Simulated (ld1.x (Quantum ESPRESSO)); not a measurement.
# Pseudopotential generation for neodymium: TM, PBE, part 2 of 2

Task: generate the file, and judge it by its errors in other configurations, its logarithmic derivatives, its ghosts and its cutoff.

ld1.x (Quantum ESPRESSO) 7.5; PBE, scalar-relativistic. Step numbers count through all parts.

### Step 3. Transferability test

File Nd.test.in:

```
 &input
   title='Nd', zed=60., rel=1, dft='PBE', iswitch=2,
   config='[Xe] 4f4 5d0 6s2 6p0'
 /
 &test
   file_pseudo='Nd.UPF', nconf=8,
   configts(1)='4f4 5d0 6s2 6p0',
   configts(2)='4f4 5d0 6s1 6p0',
   configts(3)='4f4 5d0 6s0 6p0',
   configts(4)='4f3 5d0 6s0 6p0',
   configts(5)='4f5 5d0 6s0 6p0',
   configts(6)='4f3 5d1 6s1 6p0',
   configts(7)='4f4 5d0 6s1 6p1',
   configts(8)='4f4 5d1 6s0 6p0'
 /
```

On the command line:

```sh
$ ld1.x < Nd.test.in > Nd.test.out
```

Nd.test.out, the pseudopotential blocks, each with the warnings that came before it:

```text
     ---------------------- Testing the pseudopotential ----------------------

     Nd
     scalar relativistic calculation

     atomic number is 60.00   valence charge is  6.00
     dft =PBE   lsd =0 sic =0 latt =0  beta=0.20 tr2=1.0E-14
     mesh =1257 r(mesh) = 100.04854 xmin = -7.00 dx = 0.01250

     n l     nl             e AE (Ry)        e PS (Ry)    De AE-PS (Ry)
     4 3     4F   1( 4.00)       -0.12871       -0.12870       -0.00001
     3 2     5D   1( 0.00)       -0.14092       -0.14092       -0.00000
     1 0     6S   1( 2.00)       -0.25737       -0.25737        0.00000
     2 1     6P   1( 0.00)       -0.09054       -0.09054        0.00000

     eps = 6.2E-15  iter = 19

     Etot =  -19247.976098 Ry,   -9623.988049 Ha, -261882.056035 eV
     Etotps =   -17.522619 Ry,      -8.761309 Ha,    -238.407371 eV

     Ekin =      79.918680 Ry,      39.959340 Ha,    1087.349031 eV
     Encl =     -33.811393 Ry,     -16.905696 Ha,    -460.027437 eV
     Ehrt =      17.873673 Ry,       8.936836 Ha,     243.183706 eV
     Ecxc =      -4.864797 Ry,      -2.432398 Ha,     -66.188934 eV
     Epseu=     -76.638781 Ry,     -38.319391 Ha,   -1042.723736 eV

     ---------------------- End of pseudopotential test ----------------------

     Warning: n=4, l=3 expected 0 nodes, found 1
     ---------------------- Testing the pseudopotential ----------------------

     Nd
     scalar relativistic calculation

     atomic number is 60.00   valence charge is  6.00
     dft =PBE   lsd =0 sic =0 latt =0  beta=0.20 tr2=1.0E-14
     mesh =1257 r(mesh) = 100.04854 xmin = -7.00 dx = 0.01250

     n l     nl             e AE (Ry)        e PS (Ry)    De AE-PS (Ry)
     4 3     4F   1( 4.00)       -0.56207       -0.53195       -0.03012  !
     3 2     5D   1( 0.00)       -0.53759       -0.52077       -0.01682  !
     1 0     6S   1( 1.00)       -0.60255       -0.59186       -0.01070  !
     2 1     6P   1( 0.00)       -0.38499       -0.37825       -0.00674  !

     eps = 3.8E-15  iter = 28

     Etot =  -19247.549946 Ry,   -9623.774973 Ha, -261876.257938 eV
     Etotps =   -17.099908 Ry,      -8.549954 Ha,    -232.656094 eV
     dEtot_ae =       0.426152 Ry
     dEtot_ps =       0.422711 Ry,   Delta E=       0.003441 Ry

     Ekin =      80.037715 Ry,      40.018857 Ha,    1088.968587 eV
     Encl =     -31.422891 Ry,     -15.711445 Ha,    -427.530208 eV
     Ehrt =      15.691352 Ry,       7.845676 Ha,     213.491719 eV
     Ecxc =      -4.634744 Ry,      -2.317372 Ha,     -63.058898 eV
     Epseu=     -76.771340 Ry,     -38.385670 Ha,   -1044.527293 eV

     ---------------------- End of pseudopotential test ----------------------

     ---------------------- Testing the pseudopotential ----------------------

     Nd
     scalar relativistic calculation

     atomic number is 60.00   valence charge is  6.00
     dft =PBE   lsd =0 sic =0 latt =0  beta=0.20 tr2=1.0E-14
     mesh =1257 r(mesh) = 100.04854 xmin = -7.00 dx = 0.01250

     n l     nl             e AE (Ry)        e PS (Ry)    De AE-PS (Ry)
     4 3     4F   1( 4.00)       -1.07123       -1.06690       -0.00433
     3 2     5D   1( 0.00)       -0.99726       -0.96554       -0.03172  !
     1 0     6S   1( 0.00)       -0.98448       -1.00330        0.01883  !
     2 1     6P   1( 0.00)       -0.70745       -0.67241       -0.03504  !

     eps = 5.6E-15  iter =  7

     Etot =  -19246.757139 Ry,   -9623.378569 Ha, -261865.471244 eV
     Etotps =   -16.325917 Ry,      -8.162958 Ha,    -222.125416 eV
     dEtot_ae =       1.218960 Ry
     dEtot_ps =       1.196702 Ry,   Delta E=       0.022258 Ry

     Ekin =      80.809221 Ry,      40.404610 Ha,    1099.465458 eV
     Encl =     -28.442410 Ry,     -14.221205 Ha,    -386.978700 eV
     Ehrt =      13.300433 Ry,       6.650217 Ha,     180.961614 eV
     Ecxc =      -4.398309 Ry,      -2.199155 Ha,     -59.842044 eV
     Epseu=     -77.594852 Ry,     -38.797426 Ha,   -1055.731745 eV

     ---------------------- End of pseudopotential test ----------------------

     Warning: n=1, l=0 expected 0 nodes, found 1
     ---------------------- Testing the pseudopotential ----------------------

     Nd
     scalar relativistic calculation

     atomic number is 60.00   valence charge is  6.00
     dft =PBE   lsd =0 sic =0 latt =0  beta=0.20 tr2=1.0E-14
     mesh =1257 r(mesh) = 100.04854 xmin = -7.00 dx = 0.01250

     n l     nl             e AE (Ry)        e PS (Ry)    De AE-PS (Ry)
     4 3     4F   1( 3.00)       -2.26253       -2.50542        0.24290  !
     3 2     5D   1( 0.00)       -1.77290       -1.77949        0.00659  !
     1 0     6S   1( 0.00)       -1.56798       -1.56798        0.00000
     2 1     6P   1( 0.00)       -1.21126       -1.20822       -0.00304

     eps = 5.6E-16  iter = 12

     Etot =  -19245.107187 Ry,   -9622.553593 Ha, -261843.022501 eV
     Etotps =   -14.556750 Ry,      -7.278375 Ha,    -198.054679 eV
     dEtot_ae =       2.868912 Ry
     dEtot_ps =       2.965868 Ry,   Delta E=      -0.096956 Ry

     Ekin =      64.501820 Ry,      32.250910 Ha,     877.591963 eV
     Encl =     -21.861113 Ry,     -10.930556 Ha,    -297.435593 eV
     Ehrt =       7.941592 Ry,       3.970796 Ha,     108.050869 eV
     Ecxc =      -3.222481 Ry,      -1.611241 Ha,     -43.844088 eV
     Epseu=     -61.916568 Ry,     -30.958284 Ha,    -842.417830 eV

     ---------------------- End of pseudopotential test ----------------------

     BEWARE! Errors in PS-KS equations
     Warning: n=2, l=1 expected 0 nodes, found 1
     Warning: n=3, l=2 expected 0 nodes, found 1
     ---------------------- Testing the pseudopotential ----------------------

     Nd
     scalar relativistic calculation

     atomic number is 60.00   valence charge is  6.00
     dft =PBE   lsd =0 sic =0 latt =0  beta=0.20 tr2=1.0E-14
     mesh =1257 r(mesh) = 100.04854 xmin = -7.00 dx = 0.01250

     n l     nl             e AE (Ry)        e PS (Ry)    De AE-PS (Ry)
     4 3     4F   1( 5.00)       -0.21911       -0.02709       -0.19202  !
     3 2     5D   1( 0.00)       -0.40307       -0.40307        0.00000
     1 0     6S   1( 0.00)       -0.52008       -0.52008        0.00000
     2 1     6P   1( 0.00)       -0.32879       -0.32879        0.00000

     eps = 1.3E-28  iter =  7

     Etot =  -19247.361664 Ry,   -9623.680832 Ha, -261873.696223 eV
     Etotps =    -0.135439 Ry,      -0.067720 Ha,      -1.842746 eV
     dEtot_ae =       0.614435 Ry
     dEtot_ps =      17.387179 Ry,   Delta E=     -16.772744 Ry

     Ekin =      -0.135439 Ry,      -0.067720 Ha,      -1.842746 eV
     Encl =       0.000000 Ry,       0.000000 Ha,       0.000000 eV
     Ehrt =       0.000000 Ry,       0.000000 Ha,       0.000000 eV
     Ecxc =       0.000000 Ry,       0.000000 Ha,       0.000000 eV

     ---------------------- End of pseudopotential test ----------------------

     BEWARE! Errors in PS-KS equations
     ---------------------- Testing the pseudopotential ----------------------

     Nd
     scalar relativistic calculation

     atomic number is 60.00   valence charge is  6.00
     dft =PBE   lsd =0 sic =0 latt =0  beta=0.20 tr2=1.0E-14
     mesh =1257 r(mesh) = 100.04854 xmin = -7.00 dx = 0.01250

     n l     nl             e AE (Ry)        e PS (Ry)    De AE-PS (Ry)
     4 3     4F   1( 3.00)       -0.95286       -1.21173        0.25888  !
     3 2     5D   1( 1.00)       -0.63002       -0.78136        0.15133  !
     1 0     6S   1( 1.00)       -0.64383       -0.64383        0.00000
     2 1     6P   1( 0.00)       -0.40848       -0.40848        0.00000

     eps = 2.3E-25  iter =  6

     Etot =  -19247.380659 Ry,   -9623.690329 Ha, -261873.954664 eV
     Etotps =    -5.060387 Ry,      -2.530194 Ha,     -68.850076 eV
     dEtot_ae =       0.595440 Ry
     dEtot_ps =      12.462231 Ry,   Delta E=     -11.866792 Ry

     Ekin =      -5.060387 Ry,      -2.530194 Ha,     -68.850076 eV
     Encl =       0.000000 Ry,       0.000000 Ha,       0.000000 eV
     Ehrt =       0.000000 Ry,       0.000000 Ha,       0.000000 eV
     Ecxc =       0.000000 Ry,       0.000000 Ha,       0.000000 eV

     ---------------------- End of pseudopotential test ----------------------

     ---------------------- Testing the pseudopotential ----------------------

     Nd
     scalar relativistic calculation

     atomic number is 60.00   valence charge is  6.00
     dft =PBE   lsd =0 sic =0 latt =0  beta=0.20 tr2=1.0E-14
     mesh =1257 r(mesh) = 100.04854 xmin = -7.00 dx = 0.01250

     n l     nl             e AE (Ry)        e PS (Ry)    De AE-PS (Ry)
     4 3     4F   1( 4.00)       -0.21554       -0.21307       -0.00248
     3 2     5D   1( 0.00)       -0.20814       -0.20315       -0.00499
     1 0     6S   1( 1.00)       -0.30609       -0.30248       -0.00361
     2 1     6P   1( 1.00)       -0.13081       -0.13022       -0.00060

     eps = 9.5E-15  iter = 40

     Etot =  -19247.805062 Ry,   -9623.902531 Ha, -261879.728970 eV
     Etotps =   -17.352952 Ry,      -8.676476 Ha,    -236.098944 eV
     dEtot_ae =       0.171036 Ry
     dEtot_ps =       0.169666 Ry,   Delta E=       0.001370 Ry

     Ekin =      80.203541 Ry,      40.101770 Ha,    1091.224760 eV
     Encl =     -33.378098 Ry,     -16.689049 Ha,    -454.132156 eV
     Ehrt =      17.432209 Ry,       8.716105 Ha,     237.177288 eV
     Ecxc =      -4.811632 Ry,      -2.405816 Ha,     -65.465586 eV
     Epseu=     -76.798972 Ry,     -38.399486 Ha,   -1044.903251 eV

     ---------------------- End of pseudopotential test ----------------------

     ---------------------- Testing the pseudopotential ----------------------

     Nd
     scalar relativistic calculation

     atomic number is 60.00   valence charge is  6.00
     dft =PBE   lsd =0 sic =0 latt =0  beta=0.20 tr2=1.0E-14
     mesh =1257 r(mesh) = 100.04854 xmin = -7.00 dx = 0.01250

     n l     nl             e AE (Ry)        e PS (Ry)    De AE-PS (Ry)
     4 3     4F   1( 4.00)       -0.43458       -0.39538       -0.03920  !
     3 2     5D   1( 1.00)       -0.45042       -0.44665       -0.00377
     1 0     6S   1( 0.00)       -0.54293       -0.52721       -0.01572  !
     2 1     6P   1( 0.00)       -0.34061       -0.32982       -0.01079  !

     eps = 5.8E-16  iter =  9

     Etot =  -19247.470955 Ry,   -9623.735477 Ha, -261875.183201 eV
     Etotps =   -17.025052 Ry,      -8.512526 Ha,    -231.637629 eV
     dEtot_ae =       0.505144 Ry
     dEtot_ps =       0.497567 Ry,   Delta E=       0.007577 Ry

     Ekin =      80.470827 Ry,      40.235413 Ha,    1094.861375 eV
     Encl =     -31.982013 Ry,     -15.991006 Ha,    -435.137452 eV
     Ehrt =      16.334263 Ry,       8.167132 Ha,     222.238972 eV
     Ecxc =      -4.715415 Ry,      -2.357707 Ha,     -64.156486 eV
     Epseu=     -77.132714 Ry,     -38.566357 Ha,   -1049.444039 eV

     ---------------------- End of pseudopotential test ----------------------
```

2 tests gave no usable energy difference (4f5 5d0 6s0 6p0; 4f3 5d1 6s1 6p0).

Excitation and ionisation energies from 4f4 5d0 6s2 6p0, with the error of the potential. A star marks tests that logged a warning.

| valence configuration | charge | ΔE all-electron (eV) | error AE − PS (meV) |
| --- | --- | --- | --- |
| 4f4 5d0 6s1 6p0 * | +1 | 5.798 | +47 |
| 4f4 5d0 6s0 6p0 | +2 | 16.585 | +303 |
| 4f3 5d0 6s0 6p0 * | +3 | 39.034 | -1319 |
| 4f4 5d0 6s1 6p1 | 0 | 2.327 | +19 |
| 4f4 5d1 6s0 6p0 | +1 | 6.873 | +103 |

### Step 4. Does it scatter like the atom?

Taken from the files of the generation run. The phase is arctan(r·u′/u) with u = r·R, unwrapped, with energies in Ry. A pole is an energy at which the radial function vanishes at the test radius. The pseudo phase is shifted by a multiple of π to meet the all-electron one at the reference energy. Levels narrower than the energy grid can be missing from the poles. The last column is the largest difference on the grid between −1 and +1 Ry.

| channel | radius (bohr) | reference (Ry) | poles AE | poles PS | window around the reference with phases within 0.05 rad (Ry) | largest difference near zero (rad) |
| --- | --- | --- | --- | --- | --- | --- |
| s | 4.26 | -0.26 | 0.47, 3.85 | -0.03, 0.73, 4.35 | below -0.1 | 3.074 |
| p | 4.26 | -0.09 | -1.61, 1.12, 4.70 | 0.84, 2.75 | -1.5 to 0.5 | 0.078 |
| d | 4.26 | -0.14 | 0.07, 2.38 | 0.09, 3.39 | below 0.4 | 0.444 |
| f | 4.26 | -0.13 | -0.12, 1.66, 4.35 | -0.12, 2.76 | -0.1 to 0.1 | 1.416 |

Phases (rad) along the scan:

```csv
E (Ry),s AE,s PS,f AE,f PS
-2.00,1.380,1.378,1.416,1.418
-1.52,1.339,1.336,1.397,1.400
-1.04,1.254,1.247,1.369,1.375
-0.56,0.924,0.905,1.321,1.333
-0.08,-1.140,-1.231,-1.802,-1.775
0.40,-1.546,-4.616,-2.160,-1.993
0.88,-1.677,-4.742,-3.969,-2.552
1.36,-1.833,-4.824,-4.603,-4.123
1.84,-2.532,-4.932,-4.764,-4.523
2.32,-4.323,-5.261,-4.930,-4.648
2.80,-4.572,-7.161,-6.041,-4.718
3.28,-4.655,-7.660,-7.615,-4.777
3.76,-4.705,-7.778,-7.774,-4.859
4.24,-4.744,-7.842,-7.842,-5.088
4.72,-4.787,-7.897,-7.894,-7.113
```

### Step 5. Plane-wave convergence, by spherical Bessel functions

This step uses the generator's waves and projectors in a separate script. Basis: spherical Bessel functions vanishing at 20 bohr, q² up to the cutoff; potential fixed at the reference.

All-electron valence levels (Ry): 6s -0.2574, 5d -0.1409, 4f -0.1287, 6p -0.0905. The lowest levels of each channel (Ry) by cutoff; the last column sums, over occupied levels, occupation times the distance from the level at 400 Ry. A positive value at high cutoff is not a bound level.

```csv
cutoff (Ry),s #1,d #1,f #1,p #1,Σ f·Δε (mRy)
8,-0.2572,-0.1171,0.0894,-0.0904,872.8
21,-0.2574,-0.1408,0.0894,-0.0905,872.5
45,-0.2574,-0.1409,0.0894,-0.0905,872.5
90,-0.2574,-0.1409,0.0892,-0.0905,871.6
160,-0.2574,-0.1409,-0.1276,-0.0905,4.6
230,-0.2574,-0.1409,-0.1285,-0.0905,0.8
300,-0.2574,-0.1409,-0.1287,-0.0905,0.0
400,-0.2574,-0.1409,-0.1287,-0.0905,0.0
```

The sum stays within 10 mRy from 160 Ry and within 1 mRy from 230 Ry. The sum leaves out empty levels, which can need more. Ghost test: no level below the all-electron spectrum of its channel (s, d, f, p tested).

### Step 6. Summary of results

This closing draws on all 2 parts.

| quantity | value |
| --- | --- |
| cutoffs for 10 and 1 mRy, occupied levels | 160 Ry and 230 Ry |
| bound ghosts | none below the valence levels; a pole at negative energy in s is suspect |
| largest test error (AE − PS) | -1319 meV, for 4f3 5d0 6s0 6p0 (one of 4 tests with a warning) (2 tests unsolved) |
| largest phase difference near zero energy, channels read | 3.074 rad |

**Reading.** By total energies transferability is poor: the largest error is 1319 meV on 39.0 eV, for 4f3 5d0 6s0 6p0. Of the tests 2 gave no usable energy difference, which is a warning in itself. The potential is very hard: the looser tolerance needs 160 Ry. The slowest occupied level is 4f: taken alone it needs 180 Ry to come within 1 mRy, against 6 Ry or less for 6s. The ghost test, which looks below the valence levels, finds nothing, but the pseudo curve has an extra pole at negative energy (s at -0.03 Ry): a spurious bound state among the atom's levels is likely, and the file can't be cleared. Near zero energy the largest phase difference among the channels read is 3.07 rad, in the s channel. A step near π is an extra or missing state, not a misfit of shape. The pseudo curves have a pole with no partner nearby in the atom's: s at -0.03 Ry.

The calculation behind this took 2.4 s of wall time on one thread of Arm Neoverse V1. The machine was shared with other jobs.
